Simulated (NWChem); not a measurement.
```json
[
 {"": "A", "SMILES": "[CH3][Cd][F]", "formula": "CH3CdF", "geometry optimised at": "PBE0/def2-SVP"},
 {"": "B", "SMILES": "C[Se]F", "formula": "CH3FSe", "geometry optimised at": "PBE0/def2-SVP"},
 {"": "C", "SMILES": "F/C=C\\Br", "formula": "C2H2BrF", "geometry optimised at": "PBE0/def2-SVP"},
 {"": "D", "SMILES": "[Zn]([F])[CH3]", "formula": "CH3FZn", "geometry optimised at": "PBE0/def2-SVP"}
]
```

Task: Rank by lowest singlet excitation energy, lowest first, as NWChem gives it at PBE0/def2-SVPD, TDA; def2 core potentials past Kr.

Result: B (3.14 eV), C (5.69 eV), A (6.99 eV), D (7.34 eV)
